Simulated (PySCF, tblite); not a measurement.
**C4H8O2SeSi: geometry, infrared bands and NMR shifts**

Wanted: the infrared bands and NMR shifts of C4H8O2SeSi (`CC(=O)/C=C\O[SiH2][SeH]`), by calculation.

The runs use tblite 0.8.0 and PySCF 2.14.0, with density-fitted response routines of our own; the level of theory stands in each step. All values are computed, except where a source is named. Atoms count from 0, in the outputs and in this text.

## (1) The starting structure

16 atoms, charge 0, multiplicity 1; geometry from: force field or distance geometry start.

Bonds of the start (Å): C0–C1 1.50, C1–O2 1.24, C1–C3 1.46, C3–C4 1.33, C4–O5 1.37, O5–Si6 1.74, Si6–Se7 2.29, C0–H8 1.12, C0–H9 1.09, C0–H10 1.13, C3–H11 1.07, C4–H12 1.08, Si6–H13 1.48, Si6–H14 1.47, Se7–H15 1.55.

## (2) Geometry optimisation with GFN2-xTB

What the job is given:

```
{"job": {"kind": "relax", "xc": "GFN2-xTB", "basis": "xTB"}, "charge": 0, "multiplicity": 1}
C     -2.020500    -0.540200     0.475400
C     -2.058900     0.865300    -0.042000
O     -3.141700     1.391900    -0.335500
C     -0.853500     1.678600    -0.210300
C      0.363700     1.238900     0.086900
O      0.562400    -0.036200     0.559600
Si     1.663500    -1.053100    -0.329000
Se     3.846700    -0.404500    -0.098100
H     -1.625500    -1.264400    -0.275000
H     -1.536800    -0.561100     1.449000
H     -3.099000    -0.846800     0.638600
H     -0.930700     2.686400    -0.576300
H      1.204800     1.907300    -0.064100
H      1.574600    -2.427500     0.207500
H      1.347000    -1.064300    -1.769500
H      4.696300    -1.561200    -0.687200
```

Launch:

```bash
$ OMP_NUM_THREADS=1 python probes_run.py task.json out
```

The driver reads the jobs from task.json and runs them one after another.

The program printed:

```text
step      E/eV     max force
  0    -699.19063    2.769
  1    -699.41135    2.440
  2    -699.58525    1.344
  3    -699.66070    1.223
  4    -699.72444    0.681
  5    -699.76290    0.587
  6    -699.79505    0.448
  7    -699.80857    0.304
  8    -699.82038    0.221
  9    -699.82999    0.261
 10    -699.83820    0.210
 11    -699.84378    0.195
 12    -699.84747    0.203
 13    -699.85151    0.191
 14    -699.85650    0.169
 15    -699.86102    0.159
 16    -699.86509    0.198
 17    -699.86929    0.210
 18    -699.87331    0.170
 19    -699.87671    0.120
 20    -699.87932    0.131
 21    -699.88166    0.153
 22    -699.88482    0.173
 23    -699.88895    0.160
 24    -699.89294    0.165
 25    -699.89566    0.121
 26    -699.89737    0.090
 27    -699.89894    0.100
 28    -699.90089    0.101
 29    -699.90327    0.120
 30    -699.90583    0.106
 31    -699.90800    0.093
 32    -699.90947    0.094
 33    -699.91046    0.077
 34    -699.91124    0.060
 35    -699.91190    0.067
 36    -699.91253    0.068
 37    -699.91318    0.063
 38    -699.91391    0.067
 39    -699.91476    0.089
 40    -699.91568    0.090
 41    -699.91666    0.096
 42    -699.91792    0.125
 43    -699.91974    0.131
 44    -699.92236    0.189
 45    -699.92556    0.206
 46    -699.92871    0.143
 47    -699.93106    0.135
 48    -699.93352    0.155
 49    -699.93639    0.175
 50    -699.93960    0.216
 51    -699.94202    0.122
 52    -699.94487    0.156
 53    -699.94691    0.115
 54    -699.94890    0.114
 55    -699.95033    0.118
 56    -699.95212    0.134
 57    -699.95381    0.098
 58    -699.95519    0.066
 59    -699.95583    0.054
 60    -699.95613    0.036
 61    -699.95641    0.045
 62    -699.95691    0.047
 63    -699.95722    0.039
 64    -699.95751    0.044
 65    -699.95771    0.039
 66    -699.95793    0.043
 67    -699.95813    0.043
 68    -699.95832    0.031
 69    -699.95844    0.036
 70    -699.95854    0.033
 71    -699.95864    0.027
 72    -699.95875    0.026
 73    -699.95890    0.037
 74    -699.95909    0.044
 75    -699.95930    0.046
 76    -699.95950    0.039
 77    -699.95967    0.028
 78    -699.95982    0.030
 79    -699.96001    0.031
 80    -699.96022    0.036
 81    -699.96042    0.037
 82    -699.96057    0.034
 83    -699.96069    0.028
 84    -699.96082    0.031
 85    -699.96103    0.054
 86    -699.96135    0.078
 87    -699.96175    0.082
 88    -699.96212    0.060
 89    -699.96239    0.041
 90    -699.96260    0.045
 91    -699.96283    0.045
 92    -699.96311    0.050
 93    -699.96338    0.065
 94    -699.96356    0.060
 95    -699.96378    0.046
 96    -699.96395    0.038
 97    -699.96420    0.038
 98    -699.96445    0.055
 99    -699.96487    0.063
100    -699.96522    0.074
101    -699.96534    0.054
102    -699.96553    0.037
103    -699.96562    0.034
104    -699.96577    0.029
105    -699.96593    0.031
106    -699.96612    0.032
107    -699.96623    0.020
108    -699.96628    0.015
109    -699.96630    0.012
110    -699.96632    0.012
111    -699.96634    0.014
112    -699.96636    0.013
113    -699.96640    0.018
114    -699.96644    0.015
115    -699.96647    0.009
```

The steps of the relaxation: (not every step is listed)

```
step  energy from step 0 (eV)  largest force (eV/Å)
   0                   0.0000                2.7692
   1                  -0.2207                2.4396
   2                  -0.3946                1.3438
   3                  -0.4701                1.2234
   4                  -0.5338                0.6813
   5                  -0.5723                0.5871
   6                  -0.6044                0.4478
   7                  -0.6179                0.3041
   8                  -0.6297                0.2211
  18                  -0.6827                0.1696
  28                  -0.7103                0.1008
  38                  -0.7233                0.0669
  48                  -0.7429                0.1552
  58                  -0.7646                0.0656
  68                  -0.7677                0.0306
  78                  -0.7692                0.0301
  88                  -0.7715                0.0596
  98                  -0.7738                0.0551
 108                  -0.7756                0.0152
 110                  -0.7757                0.0123
 111                  -0.7757                0.0143
 112                  -0.7757                0.0135
 113                  -0.7758                0.0180
 114                  -0.7758                0.0148
 115                  -0.7758                0.0094
```

Close pairs (by a distance rule), those that changed most:

```
   bond  before (Å)  after (Å)  change (Å)
Se7–H15       1.551      1.430      -0.121
 O5–Si6       1.742      1.625      -0.117
 C0–H10       1.133      1.087      -0.046
  C4–O5       1.374      1.334      -0.041
  C1–O2       1.239      1.212      -0.027
  C0–H8       1.115      1.088      -0.027
Si6–H13       1.478      1.453      -0.025
Si6–H14       1.475      1.457      -0.018
```

The final coordinates are the input of the step that follows.

## (3) Infrared spectrum with GFN2-xTB

What the job is given:

```
{"job": {"kind": "ir", "xc": "GFN2-xTB", "basis": "xTB"}, "charge": 0, "multiplicity": 1}
C     -2.231019    -0.461951     0.335482
C     -2.138228     1.034894     0.193754
O     -3.111813     1.751391     0.280399
C     -0.807275     1.614558    -0.052064
C      0.357598     0.980928    -0.207625
O      0.531793    -0.340526    -0.163361
Si     1.836398    -1.287325    -0.371916
Se     3.682436     0.048928    -0.277144
H     -1.910626    -0.940979    -0.587089
H     -1.575109    -0.801821     1.133335
H     -3.257926    -0.741985     0.555984
H     -0.799746     2.693196    -0.111667
H      1.266957     1.557582    -0.381661
H      1.778807    -2.197740     0.758994
H      1.731085    -1.890805    -1.694027
H      4.639069    -1.009402    -0.381310
```

The program printed:

```text
mode    cm-1     km/mol
  1      18.2      2.03
  2      37.2      1.33
  3      63.3      3.97
  4      84.9     11.89
  5     118.1      1.28
  6     162.6     13.12
  7     188.1      0.63
  8     283.4      1.95
  9     311.7      3.12
 10     319.9      6.89
 11     378.2     45.91
 12     480.0     44.97
 13     491.6     18.35
 14     572.8     33.38
 15     584.9     19.41
 16     592.0     21.49
 17     659.9      3.32
 18     688.4    608.24
 19     757.9    185.68
 20     796.0    104.14
 21     808.4     12.29
 22     869.3    107.02
 23     909.1      5.33
 24     995.4     28.32
 25    1009.4     71.15
 26    1116.9    315.00
 27    1227.4    145.39
 28    1283.6    230.91
 29    1367.0      5.00
 30    1372.6     44.22
 31    1452.0     24.64
 32    1456.7      9.38
 33    1651.9    572.39
 34    1723.3    292.44
 35    2129.2    321.88
 36    2299.2    233.59
 37    2340.0    187.06
 38    2943.0     49.28
 39    3028.3     11.53
 40    3037.2      5.45
 41    3053.2     20.03
 42    3093.6      6.17
```

The strongest bands and the atoms that carry them (share of the mass-weighted mode):

```
cm⁻¹  km/mol                                 atoms
 688   608.2                    H14 46 %, H13 39 %
1117   315.0                     O5 32 %, H11 24 %
1284   230.9  H12 30 %, O5 24 %, H11 21 %, C4 18 %
1652   572.4                      C4 46 %, C3 46 %
1723   292.4                      C1 59 %, O2 36 %
2129   321.9                              H15 99 %
2299   233.6                              H14 95 %
2340   187.1                              H13 96 %
```

## (4) NMR shieldings: PBE0/pcSseg-1

Settings changed since step 3:

```diff
@@ -1,2 +1,2 @@
-{"job": {"kind": "ir", "xc": "GFN2-xTB", "basis": "xTB"}, "charge": 0, "multiplicity": 1}
+{"job": {"kind": "nmr", "xc": "PBE0", "basis": "pcSseg-1"}, "charge": 0, "multiplicity": 1}
 C     -2.231019    -0.461951     0.335482
```

Method: GIAO PBE0/pcSseg-1 NMR shielding, non-relativistic, gas phase.

The program printed:

```text
coarse grid: 64600 points
cycle   1  E = -2997.5130586085  dE =  2.397e-01  |g| = 1.160e+00  |ddm| = 3.829e+00
cycle   2  E = -2996.9204516232  dE =  5.926e-01  |g| = 1.959e+00  |ddm| = 3.884e+00
cycle   3  E = -2997.6705101880  dE = -7.501e-01  |g| = 4.439e-01  |ddm| = 3.495e+00
cycle   4  E = -2997.7045401327  dE = -3.403e-02  |g| = 1.700e-01  |ddm| = 5.102e-01
cycle   5  E = -2997.7091319337  dE = -4.592e-03  |g| = 5.996e-02  |ddm| = 1.715e-01
cycle   6  E = -2997.7097103592  dE = -5.784e-04  |g| = 1.801e-02  |ddm| = 5.532e-02
cycle   7  E = -2997.7097863893  dE = -7.603e-05  |g| = 5.763e-03  |ddm| = 1.926e-02
cycle   8  E = -2997.7097922035  dE = -5.814e-06  |g| = 2.212e-03  |ddm| = 5.225e-03
final grid: 135224 points
cycle   9  E = -2997.7097975360  dE =  2.763e-06  |g| = 4.080e-03  |ddm| = 7.618e-03
cycle  10  E = -2997.7097858704  dE =  1.167e-05  |g| = 8.221e-03  |ddm| = 1.227e-02
cycle  11  E = -2997.7098015065  dE = -1.564e-05  |g| = 6.665e-04  |ddm| = 8.338e-03
cycle  12  E = -2997.7098015917  dE = -8.513e-08  |g| = 7.890e-05  |ddm| = 4.493e-04
cycle  13  E = -2997.7098015930  dE = -1.327e-09  |g| = 1.963e-05  |ddm| = 7.435e-05
cycle  14  E = -2997.7098015931  dE = -8.367e-11  |g| = 9.780e-06  |ddm| = 2.186e-05
converged SCF energy = -2997.7098015931

GIAO shielding tensors (ppm)
atom      isotropic    diamagn.    paramagn.     s11        s22        s33       span
  0 C      151.399     251.505    -100.106    134.094    138.158    181.945     47.851
  1 C      -11.325     247.841    -259.166    -98.772    -37.824    102.620    201.391
  2 O     -342.491     395.232    -737.723   -945.613   -387.573    305.715   1251.328
  3 C       66.932     256.893    -189.961    -22.385     93.633    129.547    151.933
  4 C       32.253     254.283    -222.030    -67.642     53.855    110.546    178.188
  5 O      208.865     404.151    -195.286     88.976    200.287    337.332    248.356
  6 Si     353.461     879.424    -525.963    320.851    347.801    391.730     70.879
  7 Se    2261.605    3001.680    -740.075   2025.445   2099.033   2660.337    634.892
  8 H       29.138      31.457      -2.319     25.406     30.872     31.136      5.730
  9 H       29.079      31.787      -2.708     25.273     30.777     31.189      5.916
 10 H       29.555      28.341       1.214     25.961     27.923     34.782      8.821
 11 H       26.326      31.293      -4.968     24.281     25.128     29.568      5.287
 12 H       24.973      31.142      -6.169     19.161     23.426     32.333     13.172
 13 H       25.668      29.221      -3.553     21.095     24.620     31.289     10.193
 14 H       25.528      28.759      -3.231     20.979     24.396     31.211     10.232
 15 H       31.777      28.829       2.948     22.111     24.778     48.442     26.331
```

Wall time 30 s (1 thread of Intel Xeon 6975P-C, shared host); peak memory 0.87 GiB.

The references, computed at this level on geometries of the same kind, shield at (ppm): 1H TMS 31.72, 13C TMS 186.9, 29Si TMS 349.2, 17O H2O 336.1, 77Se Me2Se 1758. Their shielding less the atom's gives the shift. The references are single molecules in the gas phase, so shifts against H2O, NH3, PH3, H3PO4 or CFCl3 are not on the usual liquid scales and can be off by tens of ppm. Atoms listed in one row are averaged.

| atoms | environment | σ (ppm) | δ (ppm) |
| --- | --- | --- | --- |
| C1 | ketone carbonyl carbon | -11.3 | 198.3 |
| C4 | alkene carbon bearing oxygen | 32.3 | 154.7 |
| C3 | β carbon of an enol-ether or enamine type C=C | 66.9 | 120.0 |
| C0 | methyl carbon α to a carbonyl | 151.4 | 35.5 |
| H12 | hydrogen on an alkene carbon bearing oxygen | 24.97 | 6.74 |
| H13, H14 | hydrogen on a silicon bonded to O, Se | 25.60 | 6.12 |
| H11 | hydrogen on a β carbon of an enol-ether or enamine type C=C | 26.33 | 5.39 |
| H8, H9, H10 | hydrogen on a methyl carbon α to a carbonyl | 29.26 | 2.46 |
| H15 | hydrogen on a selenium bonded to Si | 31.78 | -0.06 |
| O2 | ketone oxygen | -342.5 | 678.6 |
| O5 | oxygen bonded to C, Si | 208.9 | 127.2 |
| Si6 | silicon bonded to O, Se, 2 H | 353.5 | -4.3 |
| Se7 | selenium bonded to Si, H | 2262 | -503 |

The run also stored atomic charges by several schemes (e):

```
atoms  Mulliken    IAO  Hirshfeld  ESP fit
   C0     -0.24  -0.47      -0.13    -0.59
   C1      0.17   0.38       0.15     0.82
   O2     -0.37  -0.43      -0.25    -0.55
   C3     -0.24  -0.27      -0.09    -0.52
   C4      0.21   0.09       0.06    -0.08
   O5     -0.59  -0.57      -0.16    -0.02
  Si6      0.85   0.91       0.39     0.17
  Se7     -0.44  -0.25      -0.09    -0.34
```

Mayer bond orders: C0–C1 1.03, C1–O2 1.95, C1–C3 1.06, C3–C4 1.77, C4–O5 1.01, O5–Si6 0.90, Si6–Se7 0.96.

## (5) Summary of results

| quantity | value |
| --- | --- |
| strongest single infrared mode (GFN2-xTB) | 688 cm⁻¹, 608 km/mol |
| zero-point energy (GFN2-xTB) | 66.8 kcal/mol |
| 13C shifts against TMS (PBE0/pcSseg-1) | 198.3, 154.7, 120.0, 35.5 ppm |
| 1H shifts against TMS (PBE0/pcSseg-1, means over atoms taken as alike) | 6.74, 6.12, 5.39, 2.46, -0.06 ppm |
| 17O shifts against H2O (PBE0/pcSseg-1) | 678.6, 127.2 ppm |
| 29Si shifts against TMS (PBE0/pcSseg-1) | -4.3 ppm |
| 77Se shifts against Me2Se (PBE0/pcSseg-1) | -503 ppm |

The optimisation took 115 steps and gained 0.776 eV; among the close pairs (by a distance rule), Se7–H15 changed most, from 1.551 to 1.430 Å. All 42 modes are real, so the xTB geometry is a minimum. The strongest single mode, at 688 cm⁻¹, moves mainly H14 and H13. GFN2-xTB is a fitted tight-binding method: band positions and strengths are rough. Its intensities can rank the bands wrongly. C1 (ketone carbonyl carbon) lies farthest downfield among carbon, at 198.3 ppm; low-lying n→π* states of the double bond to the heteroatom give a large paramagnetic term (-259 ppm). H12 (hydrogen on an alkene carbon bearing oxygen) lies farthest downfield among hydrogen, at 6.74 ppm; olefinic region. At PBE0/pcSseg-1: The widest tensor belongs to O2: span 1251 ppm, with a paramagnetic part of -738 ppm. Spin-orbit coupling is left out, which matters for shieldings and couplings at and beside the heavy atoms.
